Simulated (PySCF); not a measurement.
# C6H9B: a tour of settings, part 2 of 2

PySCF 2.14.0. Atoms count from 0.

## Step 5: Excited states and response: X3LYP/def2-SVP in chloroform

What the job is given:

```
{"job": {"kind": "uv", "xc": "X3LYP", "basis": "def2-SVP", "solvent": "chloroform", "nstates": 25, "ntriplets": 2, "tda": false}, "charge": 0, "multiplicity": 1}
B      2.104259     0.433540    -0.015103
C      0.596746     0.118293    -0.165587
C      0.009897    -1.243820    -0.608798
C     -1.106922    -0.990452     0.377628
C     -1.413956     0.496420     0.327864
C     -0.474993     1.106106    -0.687650
C     -0.277247    -0.017097     1.153952
H      2.467826     1.543700     0.051099
H      2.876592    -0.436829     0.106462
H      0.635564    -2.083023    -0.311696
H     -0.254388    -1.336157    -1.663209
H     -1.815105    -1.709593     0.756471
H     -2.353702     0.899808     0.669563
H     -0.739622     1.018320    -1.742481
H     -0.235688     2.141268    -0.453021
H     -0.026858     0.068461     2.193096
```

Method: TDDFT X3LYP/def2-SVP, vertical, IEF-PCM chloroform (non-equilibrium linear response), core orbitals frozen in the response.

Output:

```text
coarse grid: 13184 points
cycle   1  E = -258.3596667532  dE =  1.129e+00  |g| = 3.422e-01  |ddm| = 4.508e+00
cycle   2  E = -258.3488960582  dE =  1.077e-02  |g| = 4.229e-01  |ddm| = 1.188e+00
cycle   3  E = -258.3956136275  dE = -4.672e-02  |g| = 5.304e-02  |ddm| = 7.605e-01
cycle   4  E = -258.3962104984  dE = -5.969e-04  |g| = 1.768e-02  |ddm| = 1.149e-01
cycle   5  E = -258.3962812825  dE = -7.078e-05  |g| = 7.449e-03  |ddm| = 2.627e-02
cycle   6  E = -258.3962948202  dE = -1.354e-05  |g| = 1.224e-03  |ddm| = 9.831e-03
cycle   7  E = -258.3962952161  dE = -3.959e-07  |g| = 2.817e-04  |ddm| = 1.862e-03
final grid: 126808 points
cycle   8  E = -258.4516191439  dE = -5.339e-05  |g| = 6.403e-03  |ddm| = 6.477e-02
cycle   9  E = -258.4516089861  dE =  1.016e-05  |g| = 9.104e-03  |ddm| = 2.523e-02
cycle  10  E = -258.4516300911  dE = -2.110e-05  |g| = 4.351e-04  |ddm| = 1.496e-02
cycle  11  E = -258.4516301333  dE = -4.218e-08  |g| = 1.820e-04  |ddm| = 8.439e-04
cycle  12  E = -258.4516301408  dE = -7.539e-09  |g| = 5.931e-05  |ddm| = 2.599e-04
cycle  13  E = -258.4516301417  dE = -8.887e-10  |g| = 1.045e-05  |ddm| = 9.449e-05
converged SCF energy = -258.4516301417

Static polarisability (au): isotropic 83.456, principal 73.325 83.805 93.237

Singlet excitations
state   eV       nm        f      main configurations
  1   4.4012    281.7   0.00030   H->L 0.99
  2   4.8039    258.1   0.03108   H-1->L 0.95
  3   5.4766    226.4   0.00026   H-2->L 0.95
  4   5.8251    212.8   0.00668   H-3->L 0.92
  5   6.5200    190.2   0.14333   H-4->L 0.90
  6   6.7139    184.7   0.00003   H-5->L 0.92
  7   7.7923    159.1   0.00151   H-6->L 0.96
  8   7.9614    155.7   0.01219   H->L+1 0.98
  9   8.2493    150.3   0.00768   H->L+2 0.96
 10   8.4209    147.2   0.00628   H-1->L+1 0.93
 11   8.6109    144.0   0.00392   H->L+3 0.81
 12   8.7948    141.0   0.01629   H-1->L+2 0.89, H->L+3 0.08
 13   8.8969    139.4   0.03342   H-7->L 0.94
 14   8.8973    139.4   0.00481   H->L+4 0.75, H->L+5 0.12
 15   8.9433    138.6   0.02244   H-1->L+3 0.87
 16   9.1548    135.4   0.00323   H->L+5 0.81, H->L+4 0.11
 17   9.2919    133.4   0.00339   H-2->L+1 0.93
 18   9.3652    132.4   0.04780   H-3->L+1 0.45, H-1->L+4 0.22, H->L+6 0.18
 19   9.4428    131.3   0.06842   H-3->L+1 0.45, H-1->L+4 0.32
 20   9.5015    130.5   0.01636   H-9->L 0.55, H-8->L 0.24, H->L+6 0.09
 21   9.5053    130.4   0.00460   H-8->L 0.70, H-9->L 0.26
 22   9.5849    129.4   0.00543   H->L+7 0.70, H-2->L+2 0.14
 23   9.5873    129.3   0.03557   H-1->L+5 0.57, H-1->L+4 0.33
 24   9.5922    129.3   0.01058   H->L+6 0.55, H-1->L+5 0.17
 25   9.6808    128.1   0.03477   H->L+8 0.51, H-3->L+2 0.30

Triplet excitations (Tamm-Dancoff, eV): 4.2487 4.3702
```

Wall time 22 s (1 thread of Arm Neoverse V2, shared host); peak memory 0.74 GiB.

This run: HOMO -6.96 eV, LUMO -1.43 eV; lowest singlet 4.40 eV.

## Step 6: Shielding tensors: B97-D/pcSseg-1 in benzene

Settings changed since step 5:

```diff
@@ -1,2 +1,2 @@
-{"job": {"kind": "uv", "xc": "X3LYP", "basis": "def2-SVP", "solvent": "chloroform", "nstates": 25, "ntriplets": 2, "tda": false}, "charge": 0, "multiplicity": 1}
+{"job": {"kind": "nmr", "xc": "B97-D", "basis": "pcSseg-1", "solvent": "benzene", "pop": false, "grid": 3, "scf": {"conv": 1e-08}}, "charge": 0, "multiplicity": 1}
 B      2.104259     0.433540    -0.015103
```

Method: GIAO B97-D/pcSseg-1 NMR shielding, non-relativistic, IEF-PCM benzene.

Output:

```text
final grid: 187032 points
cycle   1  E = -258.4584365269  dE =  8.866e-01  |g| = 4.775e-01  |ddm| = 3.679e+00
cycle   2  E = -258.3541517813  dE =  1.043e-01  |g| = 8.122e-01  |ddm| = 1.526e+00
cycle   3  E = -258.5252677122  dE = -1.711e-01  |g| = 9.955e-02  |ddm| = 1.116e+00
cycle   4  E = -258.5276572691  dE = -2.390e-03  |g| = 3.164e-02  |ddm| = 1.520e-01
cycle   5  E = -258.5278784205  dE = -2.212e-04  |g| = 1.289e-02  |ddm| = 3.632e-02
cycle   6  E = -258.5279184115  dE = -3.999e-05  |g| = 2.974e-03  |ddm| = 1.480e-02
cycle   7  E = -258.5279205572  dE = -2.146e-06  |g| = 9.224e-04  |ddm| = 3.362e-03
cycle   8  E = -258.5279207614  dE = -2.041e-07  |g| = 1.891e-04  |ddm| = 9.835e-04
cycle   9  E = -258.5279207710  dE = -9.628e-09  |g| = 2.460e-05  |ddm| = 2.140e-04
converged SCF energy = -258.5279207710

GIAO shielding tensors (ppm)
atom      isotropic    diamagn.    paramagn.     s11        s22        s33       span
  0 B       24.332     190.744    -166.412    -32.941    -12.582    118.519    151.460
  1 C      124.688     248.677    -123.989     73.234    137.378    163.453     90.219
  2 C      138.412     245.369    -106.957    119.434    145.624    150.179     30.746
  3 C      159.873     251.013     -91.140    129.032    146.706    203.881     74.850
  4 C      159.827     251.030     -91.203    129.027    146.673    203.780     74.752
  5 C      138.406     245.352    -106.946    119.316    145.690    150.211     30.895
  6 C      137.203     247.198    -109.995     74.834    133.708    203.066    128.231
  7 H       24.829      30.048      -5.219     18.191     27.479     28.818     10.627
  8 H       24.827      30.047      -5.221     18.193     27.465     28.823     10.630
  9 H       28.892      30.320      -1.428     26.006     27.545     33.126      7.120
 10 H       29.789      29.168       0.621     25.257     27.246     36.864     11.607
 11 H       29.894      31.882      -1.988     24.642     26.762     38.277     13.635
 12 H       29.889      31.878      -1.990     24.644     26.753     38.269     13.626
 13 H       29.787      29.155       0.633     25.257     27.240     36.865     11.607
 14 H       28.888      30.308      -1.420     26.000     27.541     33.122      7.122
 15 H       28.480      32.760      -4.280     24.888     26.167     34.386      9.498
```

It took 17 s on 1 thread of Arm Neoverse V2, shared host; peak memory 0.8 GiB.

Key values: δ C1 57.5, C6 44.9, C2 43.7, C3 22.3, H7 7.01, H15 3.36 ppm (means over like atoms).

## Step 7: Run by run: NMR shifts

Shifts (ppm) of some atoms, chosen among heavy atoms and hydrogens apart, means over like atoms, with basis size and wall time:

| run | C1 | C6 | C2 | C3 | H7 | H15 | H10 | functions | time |
| --- | --- | --- | --- | --- | --- | --- | --- | --- | --- |
| PBE0/pcSseg-1 | 54.1 | 42.3 | 42.1 | 20.7 | 7.36 | 3.16 | 1.94 | 164 | 15 s |
| B97-D/pcSseg-1 in benzene | 57.5 | 44.9 | 43.7 | 22.3 | 7.01 | 3.36 | 2.05 | 164 | 17 s |

## Step 8: Run by run: electronic excitations

Excitations and ground-state properties, with basis size and wall time:

| run | lowest singlet (eV) | brightest (eV) | f | gap (eV) | α (Å³) | μ (D) | functions | time |
| --- | --- | --- | --- | --- | --- | --- | --- | --- |
| PBE0/def2-SVPD | 4.52 | 6.64 | 0.113 | 5.82 | 11.05 | 0.88 | 212 | 22 s |
| X3LYP/def2-SVP in chloroform | 4.40 | 6.52 | 0.143 | 5.53 | 12.37 | 1.03 | 143 | 22 s |

## Step 9: Outcome

The summary covers parts 1 to 2.

| quantity | value |
| --- | --- |
| 13C shifts against TMS (PBE0/pcSseg-1, means over atoms taken as alike) | 54.1, 42.3, 42.1, 20.7 ppm |
| 1H shifts against TMS (PBE0/pcSseg-1, means over atoms taken as alike) | 7.36, 3.16, 2.95, 1.94, 1.89 ppm |
| 11B shifts against BF3·OEt2 (PBE0/pcSseg-1) | 81.6 ppm |
| lowest singlet (PBE0/def2-SVPD) | 4.52 eV (274 nm), f = 0.000 |
| brightest single state of those computed | state 5, 6.64 eV, f = 0.113 |
| lowest triplet | 4.33 eV |
| largest coupling of the table (PBE0/IGLO-II) | 1J(C,H) C6–H15, 183.7 Hz |
| range of the shift of C1 | 54.1 to 57.5 ppm |
| range of the lowest singlet | 4.40 to 4.52 eV |

**Reading.** Single values in the summary come from the first sound run of each kind (PBE0/pcSseg-1; PBE0/def2-SVPD; PBE0/IGLO-II), which need not be the best level. At PBE0/pcSseg-1: Shielding is most anisotropic at B0 (span 164 ppm, paramagnetic term -171 ppm). The lowest singlet, at 4.52 eV, is HOMO→LUMO 0.98 and is dark; of the 6 states computed, the strongest absorption comes from state 5 at 6.64 eV. The lowest triplet lies 0.20 eV below the lowest singlet (triplets in Tamm-Dancoff, singlets in full TDDFT). In the run at PBE0/IGLO-II, the largest coupling of the table is C6–H15, 183.7 Hz, of which the Fermi-contact term gives 183.5 Hz. Couplings across rotatable bonds belong to this one conformer; where others are populated, the observed values are averages. Among the atoms with a shift in every run: In ppm, C1 moves most: its shift spreads over 3.4 ppm, from 54.1 (PBE0/pcSseg-1) to 57.5 (B97-D/pcSseg-1 in benzene). Each shift counts from a reference computed in the same medium, and that reference moves with the solvent too, so shifts and shieldings show the solvent's effect differently. The lowest singlet runs from 4.40 eV (X3LYP/def2-SVP in chloroform) to 4.52 eV (PBE0/def2-SVPD), while the orbital gap spans 5.53 to 5.82 eV. The lowest state need not be the same one in every run. The runs solved for a few states only, so the brightest column depends on that window.
